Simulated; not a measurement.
# Co2C: a trial structure relaxed, part 3 of 4

Aim: relax Co2C from this start, AlB2 type (P6/mmm, No. 191), and see where it ends.

DFT PBE, scalar-relativistic, plane waves, PAW. Earlier steps stand in the parts before.

## (4) Full relaxation

Contents of input.yaml:

```yaml
crystal:
  lattice:
    - [3.7552845317, 0.0, 0.0]
    - [-1.8776422658, 3.2521718029, 0.0]
    - [0.0, 0.0, 2.4487233919]
  atoms:
    - { symbol: Co, position: [0.3333333333, 0.6666666667, 0.5], spin: 1.85 }
    - { symbol: Co, position: [0.6666666667, 0.3333333333, 0.5], spin: 1.85 }
    - { symbol: C, position: [0.0, 0.0, 0.0] }
basis:
  ecutwfc: 420
kpoints:
  mp_grid: { grid: [12, 12, 18] }
hamiltonian:
  xc: pbe
scf:
  occupations: { method: gaussian, width: 0.1 }
output:
  forces: true
  stress: true
  eigenvalues: true
  populations: true
magnetization:
  spin_polarized: true
relax:
  adjacent_minimum: "off"
  f_tol: 0.01
  max_steps: 80
  cell: { stress_tol: 0.05 }
```

Run with:

```sh
$ dft run input.yaml --threads 1 --pin off --max-ram 2560MiB --backend cpu --events-out ev --progress --plain --runs-dir out
```

Log:

```text
Warning: RAYON_NUM_THREADS=1 ignored (pool sized by the plan → 1); use --threads N
Engine: dft, x86_64-unknown-linux-gnu
Pseudopotentials: kind: paw
Pseudopotential: Co, paw, valence charge 17, recommended cutoff 420 eV (normal), Co.paw
Pseudopotential: C, paw, valence charge 4, recommended cutoff 420 eV (normal), C.paw
Functional definition: PBE
  parameter kappa = 0.804
  parameter beta = 0.06672455060314922
  exchange = pbe_x(kappa = kappa, mu = beta*pi^2/3)
  correlation = pbe_c(beta = beta)
Crystal: 3 atoms, lattice volume = 29.906 Å³
Basis set: ecut = 420 eV, 597 PW (Γ), exchange–correlation on 54×54×36 points (8 copies of the dense FFT grid, shifted against one another)
Bands: 26, of which v1, the nominal top of the filled ones, is band 19 counted from 1 (18 counted from 0)
Symmetry: 24 space group operations
Space group: P6/mmm (ITA 191), of the structure as read, at distance tolerance 3.1e-5 Å
Magnetic group: BNS 191.233 (UNI 1463), of the structure as read, at distance tolerance 3.1e-5 Å
k-points: 190 of 2592
Non-local potential: Co, projectors of the file, l = 0: 3, l = 1: 2, l = 2: 3, l = 3: 1
Non-local potential: C, projectors of the file, l = 0: 2, l = 1: 2, l = 2: 1
PAW form: soft (Blöchl's): semilocal exchange-correlation on the pseudo side does not see the compensation charge
PAW one-centre angular grid: Co, 590 points (default); XC on 64 Gauss nodes
PAW one-centre angular grid: C, 110 points (default); XC on 64 Gauss nodes
Initial density: superposition of atomic densities (chi_scale 0.1, normalization cell, long waves kept (reshape's long-wave potential 0.00 eV rms))
Starting moments: Σ|m| = 3.7 μB on 2 of 3 sites
Initial wavefunctions: pseudopotential atomic-orbital guess
Functional: x = pbe(κ = 0.804, μ = 0.2195149727645171), c = pbe(β = 0.06672455060314922)
iter 1 solved again at ethr=1.43e-3 eV; its pass at ethr=3.10e-3 eV (dr2=5.42e-1 eV) is discarded
SCF iter   1: F=—  HF=-10494.981871 eV  |F-HF|=—  |Δ(HF+E_count)|=         —  Δρ=4.37e-2 (↑4.37e-2 ↓3.03e-2)  dr2=5.43e-1  dr2_m=2.64e-1  M=3.664 μB ∫|m|=3.704 μB  β_m=0.30  ethr=1.43e-3  ⟨swp⟩=1.0  Hψ=47604  notcnv=0
Mixer restart at iter 1: flushing history
preconditioner: auto → none  [metal: Δε(μ)=0.003 eV  Ē_g=7.966 eV  σ=0.100 eV  W_gap=0.02  n_scr=8 (ndim 8)  ℏωp=31.8 eV  f_vac=0.000  D(μ)=2.80/eV (n_scr^D=32)  sad-step TF]
SCF iter   2: F=—  HF=-10496.287649 eV  |F-HF|=—  |Δ(HF+E_count)|=    1.31e0  Δρ=3.41e-2 (↑3.41e-2 ↓2.14e-2)  dr2=5.05e-1  dr2_m=1.24e-1  M=3.644 μB ∫|m|=3.685 μB  β_m=0.62  ethr=1.43e-3  ⟨swp⟩=2.1  Hψ=12584  notcnv=0  defer=4
SCF iter   3: F=—  HF=-10498.484636 eV  |F-HF|=—  |Δ(HF+E_count)|=    2.20e0  Δρ=4.30e-2 (↑3.76e-2 ↓4.30e-2)  dr2=1.69e0  dr2_m=4.45e-3  M=3.681 μB ∫|m|=3.744 μB  β_m=0.44  ethr=1.33e-3  ⟨swp⟩=3.1  Hψ=23874  notcnv=0  defer=445  recentre
SCF iter   4: F=—  HF=-10498.140568 eV  |F-HF|=—  |Δ(HF+E_count)|=   3.44e-1  Δρ=7.45e-3 (↑5.32e-3 ↓7.45e-3)  dr2=5.21e-2  dr2_m=1.38e-3  M=3.603 μB ∫|m|=3.667 μB  β_m=0.51  ethr=1.33e-3  ⟨swp⟩=2.7  Hψ=18156  notcnv=0  defer=509
SCF iter   5: F=—  HF=-10498.184219 eV  |F-HF|=—  |Δ(HF+E_count)|=         —  Δρ=5.16e-3 (↑2.36e-3 ↓5.16e-3)  dr2=5.44e-3  dr2_m=3.52e-3  M=3.560 μB ∫|m|=3.627 μB  β_m=0.51  ethr=1.37e-4  ⟨swp⟩=1.7  Hψ=13647  notcnv=0  defer=511
Mixer restart at iter 5: flushing history
SCF iter   6: F=—  HF=-10498.196688 eV  |F-HF|=—  |Δ(HF+E_count)|=   1.25e-2  Δρ=3.61e-3 (↑3.61e-3 ↓1.86e-3)  dr2=6.89e-3  dr2_m=2.86e-4  M=3.579 μB ∫|m|=3.647 μB  β_m=0.43  ethr=1.43e-5  ⟨swp⟩=2.0  Hψ=15270  notcnv=0  defer=514
SCF iter   7: F=—  HF=-10498.194152 eV  |F-HF|=—  |Δ(HF+E_count)|=   2.54e-3  Δρ=4.10e-3 (↑8.43e-4 ↓4.10e-3)  dr2=4.21e-3  dr2_m=1.50e-3  M=3.553 μB ∫|m|=3.622 μB  β_m=0.36  ethr=1.43e-5  ⟨swp⟩=2.1  Hψ=14155  notcnv=0  defer=509
SCF iter   8: F=—  HF=-10498.196926 eV  |F-HF|=—  |Δ(HF+E_count)|=   2.77e-3  Δρ=1.91e-3 (↑9.87e-4 ↓1.91e-3)  dr2=7.00e-4  dr2_m=5.29e-4  M=3.553 μB ∫|m|=3.623 μB  β_m=0.40  ethr=1.11e-5  ⟨swp⟩=1.8  Hψ=12577  notcnv=0  defer=498
SCF iter   9: F=—  HF=-10498.197569 eV  |F-HF|=—  |Δ(HF+E_count)|=   6.43e-4  Δρ=2.04e-4 (↑2.04e-4 ↓1.78e-4)  dr2=8.52e-6  dr2_m=6.74e-6  M=3.554 μB ∫|m|=3.625 μB  β_m=0.58  ethr=1.84e-6  ⟨swp⟩=2.0  Hψ=13723  notcnv=0  defer=496
SCF iter  10: F=—  HF=-10498.197618 eV  |F-HF|=—  |Δ(HF+E_count)|=   4.88e-5  Δρ=1.30e-4 (↑5.82e-5 ↓1.30e-4)  dr2=1.33e-6  dr2_m=2.32e-6  M=3.555 μB ∫|m|=3.626 μB  β_m=0.70  ethr=2.24e-8  ⟨swp⟩=2.1  Hψ=16442  notcnv=0  defer=496
SCF iter  11: F=—  HF=-10498.197620 eV  |F-HF|=—  |Δ(HF+E_count)|=   1.96e-6  Δρ=2.20e-5 (↑2.06e-5 ↓2.20e-5)  dr2=4.58e-9  dr2_m=1.19e-7  M=3.556 μB ∫|m|=3.626 μB  β_m=0.85  ethr=3.49e-9  ⟨swp⟩=2.2  Hψ=13495  notcnv=0  defer=496
SCF iter  12: F=—  HF=-10498.197620 eV  |F-HF|=—  |Δ(HF+E_count)|=   1.64e-7  Δρ=6.58e-6 (↑6.58e-6 ↓6.02e-6)  dr2=6.17e-9  dr2_m=9.55e-9  M=3.556 μB ∫|m|=3.626 μB  β_m=0.93  ethr=1.20e-11  ⟨swp⟩=2.5  Hψ=18083  notcnv=0  defer=496
SCF iter  13: F=-10498.197620 eV  HF=-10498.197620 eV  |F-HF|=6.73e-11  |Δ(HF+E_count)|=   7.33e-9  Δρ=8.92e-7 (↑8.92e-7 ↓8.72e-7)  dr2=2.66e-10  dr2_m=1.33e-10  M=3.556 μB ∫|m|=3.626 μB  ethr=1.20e-11  ⟨swp⟩=5.7  Hψ=32192  notcnv=0
SCF 1 converged in 13 iterations: F = -10498.197620 eV  dr2 = 2.66e-10
relax step   1: F+E_penalty+E_count = -10498.19762011 eV  Δ(F+E_penalty+E_count) = +0.000e0 eV  max|allowed force component| = 1.966e-17 eV/Å  Δτ_max = 0.0000 Å  P = +0.257 GPa  Ω = 29.906 Å³  (13 SCF iters, dr2 threshold 1.00e-7 eV, accepted)
Crystal: 3 atoms, lattice volume = 29.930 Å³
Initial density: handed on by an earlier stage of this run
Starting moments: Σ|m| = 3.7 μB on 2 of 3 sites; this step starts from the density that it was given
Initial wavefunctions: those handed on with the density
iter 1 solved again at ethr=8.46e-9 eV; its pass at ethr=3.10e-3 eV (dr2=3.22e-6 eV) is discarded
SCF iter   1: F=—  HF=-10498.197602 eV  |F-HF|=—  |Δ(HF+E_count)|=         —  Δρ=9.49e-5 (↑9.49e-5 ↓5.24e-5)  dr2=4.60e-6  dr2_m=2.24e-7  M=3.557 μB ∫|m|=3.627 μB  β_m=0.65  ethr=8.46e-9  ⟨swp⟩=2.0  Hψ=44387  notcnv=0
preconditioner: auto → none  [metal: Δε(μ)=0.003 eV  Ē_g=8.335 eV  σ=0.100 eV  W_gap=0.02  n_scr=6 (ndim 8)  ℏωp=31.8 eV  f_vac=0.000  D(μ)=2.91/eV (n_scr^D=32)]
SCF iter   2: F=—  HF=-10498.197602 eV  |F-HF|=—  |Δ(HF+E_count)|=   1.52e-7  Δρ=1.69e-4 (↑1.03e-4 ↓1.69e-4)  dr2=1.70e-5  dr2_m=3.85e-7  M=3.557 μB ∫|m|=3.628 μB  β_m=0.30  ethr=8.46e-9  ⟨swp⟩=2.0  Hψ=17251  notcnv=0
SCF iter   3: F=—  HF=-10498.197602 eV  |F-HF|=—  |Δ(HF+E_count)|=   9.89e-7  Δρ=4.32e-5 (↑2.45e-5 ↓4.32e-5)  dr2=2.05e-7  dr2_m=2.74e-7  M=3.557 μB ∫|m|=3.628 μB  β_m=0.65  ethr=8.46e-9  ⟨swp⟩=2.1  Hψ=16157  notcnv=0
SCF iter   4: F=—  HF=-10498.197605 eV  |F-HF|=—  |Δ(HF+E_count)|=   3.61e-6  Δρ=4.34e-5 (↑1.53e-5 ↓4.34e-5)  dr2=4.45e-7  dr2_m=2.07e-7  M=3.558 μB ∫|m|=3.628 μB  β_m=0.47  ethr=5.40e-10  ⟨swp⟩=2.0  Hψ=17165  notcnv=0
SCF iter   5: F=—  HF=-10498.197606 eV  |F-HF|=—  |Δ(HF+E_count)|=   5.94e-7  Δρ=1.28e-5 (↑1.13e-5 ↓1.28e-5)  dr2=2.35e-7  dr2_m=6.42e-9  M=3.558 μB ∫|m|=3.628 μB  β_m=0.50  ethr=5.40e-10  ⟨swp⟩=2.3  Hψ=17475  notcnv=0
SCF iter   6: F=—  HF=-10498.197606 eV  |F-HF|=—  |Δ(HF+E_count)|=   7.98e-8  Δρ=6.05e-6 (↑6.05e-6 ↓4.92e-6)  dr2=2.62e-8  dr2_m=1.07e-9  M=3.558 μB ∫|m|=3.628 μB  β_m=0.71  ethr=5.40e-10  ⟨swp⟩=1.9  Hψ=12057  notcnv=0
SCF iter   7: F=—  HF=-10498.197606 eV  |F-HF|=—  |Δ(HF+E_count)|=   5.79e-8  Δρ=6.30e-6 (↑2.27e-6 ↓6.30e-6)  dr2=1.69e-8  dr2_m=1.60e-9  M=3.558 μB ∫|m|=3.628 μB  β_m=0.79  ethr=6.90e-11  ⟨swp⟩=2.1  Hψ=12825  notcnv=0
SCF iter   8: F=-10498.197606 eV  HF=-10498.197606 eV  |F-HF|=1.82e-10  |Δ(HF+E_count)|=   2.44e-8  Δρ=6.50e-7 (↑3.14e-7 ↓6.50e-7)  dr2=2.06e-10  dr2_m=1.52e-11  M=3.558 μB ∫|m|=3.628 μB  ethr=4.46e-11  ⟨swp⟩=1.5  Hψ=29315  notcnv=0
SCF 2 converged in 8 iterations: F = -10498.197606 eV  dr2 = 2.06e-10
relax step   2: F+E_penalty+E_count = -10498.19760588 eV  Δ(F+E_penalty+E_count) = +1.423e-5 eV  max|allowed force component| = 2.313e-18 eV/Å  Δτ_max = 0.0000 Å  P = +0.115 GPa  Ω = 29.930 Å³  energy of the carried Pulay correction = -4.229e-5 eV  (8 SCF iters, dr2 threshold 1.77e-7 eV, accepted)
Crystal: 3 atoms, lattice volume = 29.949 Å³
iter 1 solved again at ethr=5.64e-9 eV; its pass at ethr=3.10e-3 eV (dr2=2.14e-6 eV) is discarded
SCF iter   1: F=—  HF=-10498.197576 eV  |F-HF|=—  |Δ(HF+E_count)|=         —  Δρ=7.61e-5 (↑7.61e-5 ↓4.32e-5)  dr2=3.05e-6  dr2_m=1.35e-7  M=3.559 μB ∫|m|=3.629 μB  β_m=0.65  ethr=5.64e-9  ⟨swp⟩=2.0  Hψ=44372  notcnv=0
preconditioner: auto → none  [metal: Δε(μ)=0.003 eV  Ē_g=8.330 eV  σ=0.100 eV  W_gap=0.02  n_scr=6 (ndim 8)  ℏωp=31.8 eV  f_vac=0.000  D(μ)=2.90/eV (n_scr^D=32)]
SCF iter   2: F=—  HF=-10498.197577 eV  |F-HF|=—  |Δ(HF+E_count)|=   9.52e-8  Δρ=1.37e-4 (↑8.42e-5 ↓1.37e-4)  dr2=1.13e-5  dr2_m=2.51e-7  M=3.559 μB ∫|m|=3.629 μB  β_m=0.30  ethr=5.64e-9  ⟨swp⟩=2.0  Hψ=17252  notcnv=0
SCF iter   3: F=—  HF=-10498.197576 eV  |F-HF|=—  |Δ(HF+E_count)|=   6.74e-7  Δρ=3.45e-5 (↑1.92e-5 ↓3.45e-5)  dr2=1.32e-7  dr2_m=1.72e-7  M=3.559 μB ∫|m|=3.629 μB  β_m=0.65  ethr=5.64e-9  ⟨swp⟩=2.2  Hψ=16239  notcnv=0
SCF iter   4: F=—  HF=-10498.197578 eV  |F-HF|=—  |Δ(HF+E_count)|=   2.36e-6  Δρ=3.51e-5 (↑1.19e-5 ↓3.51e-5)  dr2=2.93e-7  dr2_m=1.33e-7  M=3.559 μB ∫|m|=3.630 μB  β_m=0.65  ethr=3.48e-10  ⟨swp⟩=2.0  Hψ=17135  notcnv=0
SCF iter   5: F=—  HF=-10498.197578 eV  |F-HF|=—  |Δ(HF+E_count)|=   6.28e-8  Δρ=2.01e-5 (↑1.58e-5 ↓2.01e-5)  dr2=3.58e-7  dr2_m=4.19e-8  M=3.560 μB ∫|m|=3.630 μB  β_m=0.54  ethr=3.48e-10  ⟨swp⟩=2.5  Hψ=17924  notcnv=0
SCF iter   6: F=—  HF=-10498.197579 eV  |F-HF|=—  |Δ(HF+E_count)|=   4.91e-7  Δρ=5.16e-6 (↑4.46e-6 ↓5.16e-6)  dr2=2.40e-8  dr2_m=7.63e-10  M=3.560 μB ∫|m|=3.630 μB  β_m=0.75  ethr=3.48e-10  ⟨swp⟩=2.0  Hψ=14080  notcnv=0
SCF iter   7: F=—  HF=-10498.197579 eV  |F-HF|=—  |Δ(HF+E_count)|=   5.40e-8  Δρ=5.17e-6 (↑1.90e-6 ↓5.17e-6)  dr2=1.20e-8  dr2_m=1.03e-9  M=3.560 μB ∫|m|=3.630 μB  β_m=0.82  ethr=6.31e-11  ⟨swp⟩=2.0  Hψ=12948  notcnv=0
SCF iter   8: F=-10498.197579 eV  HF=-10498.197579 eV  |F-HF|=5.31e-10  |Δ(HF+E_count)|=   1.57e-8  Δρ=1.12e-6 (↑4.20e-7 ↓1.12e-6)  dr2=6.02e-10  dr2_m=4.79e-11  M=3.560 μB ∫|m|=3.630 μB  ethr=3.17e-11  ⟨swp⟩=1.9  Hψ=31040  notcnv=0
SCF 3 converged in 8 iterations: F = -10498.197579 eV  dr2 = 6.02e-10
relax step   3: F+E_penalty+E_count = -10498.19757870 eV  Δ(F+E_penalty+E_count) = +2.718e-5 eV  max|allowed force component| = 3.238e-17 eV/Å  Δτ_max = 0.0000 Å  P = +0.000 GPa  Ω = 29.949 Å³  energy of the carried Pulay correction = -7.645e-5 eV  (8 SCF iters, dr2 threshold 3.45e-8 eV, accepted)
Initial wavefunctions: pseudopotential atomic-orbital guess (no wavefunctions were taken with the density)
iter 1 solved again at ethr=2.08e-8 eV; its pass at ethr=3.10e-3 eV (dr2=7.92e-6 eV) is discarded
SCF iter   1: F=—  HF=-10498.197637 eV  |F-HF|=—  |Δ(HF+E_count)|=         —  Δρ=6.57e-6 (↑3.85e-6 ↓6.57e-6)  dr2=8.03e-9  dr2_m=8.66e-10  M=3.560 μB ∫|m|=3.630 μB  β_m=0.65  ethr=2.08e-8  ⟨swp⟩=3.3  Hψ=64415  notcnv=0
SCF iter   2: F=—  HF=-10498.197640 eV  |F-HF|=—  |Δ(HF+E_count)|=   3.10e-6  Δρ=2.90e-6 (↑2.48e-6 ↓2.90e-6)  dr2=9.84e-9  dr2_m=4.06e-11  M=3.560 μB ∫|m|=3.630 μB  β_m=0.40  ethr=2.11e-11  ⟨swp⟩=2.2  Hψ=17394  notcnv=0
SCF iter   3: F=—  HF=-10498.197640 eV  |F-HF|=—  |Δ(HF+E_count)|=  3.27e-11  Δρ=2.04e-6 (↑1.58e-6 ↓2.04e-6)  dr2=1.06e-9  dr2_m=2.61e-11  M=3.560 μB ∫|m|=3.630 μB  β_m=0.42  ethr=2.11e-11  ⟨swp⟩=2.0  Hψ=13536  notcnv=0
SCF iter   4: F=—  HF=-10498.197640 eV  |F-HF|=—  |Δ(HF+E_count)|=  1.56e-10  Δρ=4.72e-7 (↑4.59e-7 ↓4.72e-7)  dr2=3.29e-11  dr2_m=3.36e-12  M=3.560 μB ∫|m|=3.630 μB  β_m=0.54  ethr=2.78e-12  ⟨swp⟩=1.0  Hψ=9880  notcnv=0
SCF iter   5: F=—  HF=-10498.197640 eV  |F-HF|=—  |Δ(HF+E_count)|=  2.44e-10  Δρ=3.35e-7 (↑2.41e-7 ↓3.35e-7)  dr2=3.07e-11  dr2_m=1.78e-11  M=3.560 μB ∫|m|=3.630 μB  β_m=0.72  ethr=1.00e-12  ⟨swp⟩=1.0  Hψ=9880  notcnv=0
SCF iter   6: F=—  HF=-10498.197640 eV  |F-HF|=—  |Δ(HF+E_count)|=  1.38e-10  Δρ=2.00e-7 (↑9.84e-8 ↓2.00e-7)  dr2=2.99e-12  dr2_m=5.81e-12  M=3.560 μB ∫|m|=3.630 μB  β_m=0.80  ethr=1.00e-12  ⟨swp⟩=1.5  Hψ=10675  notcnv=0
SCF iter   7: F=—  HF=-10498.197640 eV  |F-HF|=—  |Δ(HF+E_count)|=  1.27e-11  Δρ=2.10e-7 (↑1.12e-7 ↓2.10e-7)  dr2=2.31e-11  dr2_m=8.68e-13  M=3.560 μB ∫|m|=3.630 μB  β_m=0.81  ethr=1.00e-12  ⟨swp⟩=1.7  Hψ=11602  notcnv=0
SCF iter   8: F=—  HF=-10498.197640 eV  |F-HF|=—  |Δ(HF+E_count)|=  1.27e-11  Δρ=1.08e-7 (↑5.97e-8 ↓1.08e-7)  dr2=6.29e-12  dr2_m=2.10e-13  M=3.560 μB ∫|m|=3.630 μB  β_m=0.90  ethr=1.00e-12  ⟨swp⟩=1.0  Hψ=9880  notcnv=0
SCF iter   9: F=-10498.197640 eV  HF=-10498.197640 eV  |F-HF|=5.46e-12  |Δ(HF+E_count)|=  7.28e-12  Δρ=7.27e-8 (↑2.55e-8 ↓7.27e-8)  dr2=2.65e-12  dr2_m=1.87e-13  M=3.560 μB ∫|m|=3.630 μB  ethr=1.00e-12  ⟨swp⟩=3.9  Hψ=37277  notcnv=0
SCF 4 converged in 9 iterations: F = -10498.197640 eV  dr2 = 2.65e-12
relax step   4: F+E_penalty+E_count = -10498.19764022 eV  Δ(F+E_penalty+E_count) = -6.152e-5 eV  max|allowed force component| = 3.469e-17 eV/Å  Δτ_max = 0.0000 Å  P = +0.003 GPa  Ω = 29.949 Å³  stress off target by 3.54e-3 GPa  SCF on the basis re-selected at this cell (its energy is not comparable with the rows above)  (9 SCF iters)
basis re-selected at this cell: Δ(F+E_penalty+E_count) = -6.152e-5 eV, ΔP = +0.003 GPa vs the last step (what re-selecting the basis moved, of the pressure what is left beyond the Pulay correction that the steps carried, after the strain that the cell walked since its last selection, with what the two solves' SCF thresholds leave and, on support functions, any second-order correction that the steps lacked; it is no measure of the basis error at this ecutwfc). This SCF's stress stands 3.54e-3 GPa from its target on what of the cell is left free (relax.cell.stress_tol is 5.00e-2 GPa) and its largest allowed force component is 3.47e-17 eV/Å (relax.f_tol is 1.00e-2 eV/Å): within both
SCF converged after 9 iterations
Magnetization: 3.5596 μB (20.7798 up, 17.2202 down)
Absolute magnetization: 3.6305 μB (∫|ρ↑−ρ↓|, with the PAW one-centre terms)
Spin contamination: 0.0528 ħ² per cell (⟨S²⟩ above its minimum at these occupations)
Per-site moments (μB) at R_I (Å): [(1.7085237277116774, 0.89470561623339), (1.7085237277116776, 0.89470561623339), (0.06623952208706536, 1.0107560188092233)]
Free energy (F): -10498.197640 eV
Harris-Foulkes:  -10498.197640 eV  (|F-HF|=5.46e-12)
Internal energy: -10498.183146 eV  (E = F + TS)
E sigma→0 (E₀):  -10498.190393 eV
Entropy (-TS):   -0.014495 eV (-4.832 meV/atom)
Fermi energy:    16.263777 eV
--- Per-component energies (eV) ---
  E_band       = -542.706555
  E_kinetic    = 985.401808
  E_local      = -6603.424102  (includes V_loc(G=0)·N_el)
  E_nonlocal   = 949.513759
  E_hartree    = 2793.629507
  E_xc         = -361.850578
  E_vxc        = -464.393325  (∫ρ·V_xc dr)
  E_paw        = -3136.771629  (= ΣΔE_a)
  E_vpaw       = -997.063986  (= ΣTr[D̂ρ^β])
  E_aug_tail   = 0.000125  (compensation charges beyond the density's cutoff)
  E_ewald      = -5124.682036
  E_smearing   = -0.014495  (= −TS)
  E_closure    = 0.000000  (closes the sum)
  Σ components = -10498.197640   (vs F -10498.197640, Δ=0.00e0)
--- Forces (eV/Å), atoms counted from 1 ---
  atom   1  Co    -0.00000000    -0.00000000     0.00000000
  atom   2  Co     0.00000000     0.00000000     0.00000000
  atom   3  C      0.00000000     0.00000000     0.00000000
  max |Σ_I F_I| component: 4.21e-30 eV/Å
--- Stress (GPa, compression-positive) ---
        0.003545       0.000000       0.000000
        0.000000       0.003545       0.000000
        0.000000       0.000000       0.003277
  P = ⅓ Tr σ = 0.0035 GPa (0.035 kbar)
--- Band table (eV; the first three rows and the last of 380) ---
  k-point 0 ↑: bands = ["-80.0718", "-79.9214", "-43.5418", "-43.5418", "-43.1846", "-43.1076", "-43.1076", "-43.0885", "2.8911", "11.1557", "11.1557", "11.6668", "12.9797", "12.9797", "13.0798", "13.8275", "13.8275", "14.9812", "14.9812", "15.9887", "17.4301", "17.4301", "19.4519", "21.4894", "21.4894", "27.0422"]
  k-point 1 ↑: bands = ["-80.0711", "-79.9207", "-43.5411", "-43.5411", "-43.1909", "-43.1071", "-43.1071", "-43.0941", "2.9579", "11.1914", "11.1914", "11.7108", "12.9674", "12.9674", "13.1552", "13.7773", "13.7773", "14.9434", "14.9434", "16.0063", "17.4457", "17.4457", "19.2218", "21.6242", "21.6242", "27.0451"]
  k-point 2 ↑: bands = ["-80.0690", "-79.9189", "-43.5391", "-43.5391", "-43.2090", "-43.1103", "-43.1057", "-43.1057", "3.1573", "11.2963", "11.2963", "11.8264", "12.9203", "12.9203", "13.3760", "13.6527", "13.6527", "14.8360", "14.8360", "16.0518", "17.4882", "17.4882", "18.6220", "22.0122", "22.0122", "27.0527"]
  k-point 189 ↓: bands = ["-77.8966", "-77.8966", "-41.5761", "-41.2935", "-41.2935", "-41.2908", "-41.2908", "-41.0079", "7.3643", "10.7947", "11.9225", "11.9225", "14.2165", "14.2165", "14.7134", "14.8096", "16.5150", "16.8066", "16.8066", "17.7710", "17.8806", "17.8806", "21.3333", "21.3333", "23.7620", "23.7620"]
--- Relaxed structure (3 steps of the walk, 3 accepted, 1 SCFs on fresh bases) ---
  F+E_penalty+E_count = -10498.19764022 eV   max|allowed force component| = 3.469e-17 eV/Å   (the final SCF, on the basis selected at the relaxed cell)
  cell:  # Å, volume = 29.9493 Å³
    - [3.75678929729322, -2.8879118522770834e-11, 0.0]
    - [-1.8783946486215999, 3.253474968135858, 0.0]
    - [0.0, 0.0, 2.4503176213556928]
  atoms:
    - { symbol: Co, position: [0.3333333333333333, 0.6666666666666665, 0.5] }
    - { symbol: Co, position: [0.6666666666666667, 0.33333333333333326, 0.5] }
    - { symbol: C, position: [-4.060815695367169e-36, 1.850619045004864e-36, 0.0] }
--- Löwdin populations: 3 sites ---
  site symbol       q [e]    m [muB]
     0     Co     16.4202     1.7384
     1     Co     16.4202     1.7384
     2      C      4.8872     0.1099
  spilling = 0.007167 (of n_electrons = 38.000000)
```

Wall time 69 s (1 thread of Intel Xeon Platinum 8488C (Sapphire Rapids), shared host); peak memory 0.55 GiB.

Relaxation path:

| step | E - E(step 1) (eV/cell) | largest force component (eV/Å) | pressure (GPa) | volume (Å³) |
| --- | --- | --- | --- | --- |
| 1 | 0.0000 | 0.0000 | 0.26 | 29.91 |
| 2 | 0.0000 | 0.0000 | 0.11 | 29.93 |
| 3 | 0.0000 | 0.0000 | 0.00 | 29.95 |
| 4 | 0.0000 | 0.0000 | 0.00 | 29.95 |

Step 1 is the start. Step 4 repeats the geometry before it on a plane-wave basis chosen anew for that cell, so its energy need not be comparable with the rows above.

|  | before | after | change |
| --- | --- | --- | --- |
| a (Å) | 3.755 | 3.757 | 0.0 % |
| b (Å) | 3.755 | 3.757 | 0.0 % |
| c (Å) | 2.449 | 2.450 | +0.1 % |
| volume (Å³/atom) | 9.97 | 9.98 | +0.1 % |
| shortest distance (Å) | 2.168 | 2.169 | 0.0 % |
| space group (0.01 Å) | P6/mmm | P6/mmm | same |

Forces and stress were held to the start's 24 operations: a distortion of lower symmetry was not tested.

Site by site:

```csv
atom,moment in the atom's sphere (μB),Löwdin electrons
Co1,1.71,16.42
Co2,1.71,16.42
C3,0.07,4.89
```

The Löwdin counts miss 0.27 of the 38 electrons, which the atomic orbitals do not span, so they are no charges.

(Part 3 of 4 ends here.)
